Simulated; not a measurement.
A first try at vertical spin-state energies of ClGeH₄P, SMILES [PH2][GeH2][Cl], using the program, Python API.

Script `clgeh4p.py`:
```python
"""Vertical spin-state energies of ClGeH4P."""

from dataclasses import dataclass

import dft as az


@dataclass(frozen=True)
class RunConfig:
    basis: str = "def2-TZVP"
    xc: str = "hf"


settings = RunConfig()

geometry_ang = [
    ("P", (1.3756, -0.2289, -0.6753)),
    ("Ge", (-0.758, 0.2441, -0.0091)),
    ("Cl", (-2.1034, -1.2705, -0.773)),
    ("H", (1.5081, -1.3573, 0.2298)),
    ("H", (1.9746, 0.7213, 0.2459)),
    ("H", (-1.1748, 1.6325, -0.5579)),
    ("H", (-0.8221, 0.2588, 1.5396)),
]
geometry = az.Crystal.molecule()
for symbol, xyz in geometry_ang:
    geometry = geometry.atom(symbol, xyz)

base = (
    geometry.calculation()
    .basis(gaussian=settings.basis)  # atom-centred Gaussian functions
    .functional(settings.xc)
    .hubbard("P", "p", u_eff=4.0)  # penalises fractional filling of this shell
)
found = {}
for unpaired in [0, 2]:
    report = base.spin("collinear", total=unpaired).run(threads=1).report
    s = unpaired / 2
    found[unpaired] = report["free_energy_ev"]
    print(f"2S+1 = {unpaired + 1}: E = {found[unpaired]:.5f} eV, <S^2> = {abs(report['mean_field']['state']['spin_squared']):.3f} (pure state {s * (s + 1):.2f})")
lowest = min(found, key=found.get)
for unpaired, e in found.items():
    print(f"multiplicity {unpaired + 1}: {96.485332 * (e - found[lowest]):.1f} kJ/mol above the lowest")
```

```console
$ python clgeh4p.py
Traceback (most recent call last):
  File "clgeh4p.py", line 37, in <module>
    report = base.spin("collinear", total=unpaired).run(threads=1).report
             ~~~~~~~~~~~~~~~~~~~~~~~~~~~~~~~~~~~~~~~~~~^^^^^^^^^^^
  ...
dft.RefusalError: invalid value for `basis.gaussian`: such a run doesn't read hamiltonian.hubbard; remove what it names
```
(Library frames cut from the traceback.)

Find the fault and give the corrected script.

The fault: a Hubbard U isn't read in a Gaussian basis. The correction:

```diff
--- before
+++ after
@@ -32,3 +32,2 @@
     .functional(settings.xc)
-    .hubbard("P", "p", u_eff=4.0)  # penalises fractional filling of this shell
 )
```

With that change:

```console
$ python clgeh4p.py
2S+1 = 1: E = -78314.42033 eV, <S^2> = 0.000 (pure state 0.00)
2S+1 = 3: E = -78309.30105 eV, <S^2> = 2.018 (pure state 2.00)
multiplicity 1: 0.0 kJ/mol above the lowest
multiplicity 3: 493.9 kJ/mol above the lowest
```

Caveats:
- Total energies depend on the basis set; only differences at equal settings carry meaning.
- The geometry is a force-field or estimated start, not a minimum of this method, and the basis set is short of its limit. All parts are taken at fixed geometry, without zero-point energy.
- Hartree-Fock leaves correlation out, so it favours high-spin states too much.
- Hardware and time: 59 s on 1 thread of Arm Neoverse V1, on a shared host, peak memory 0.72 GiB.
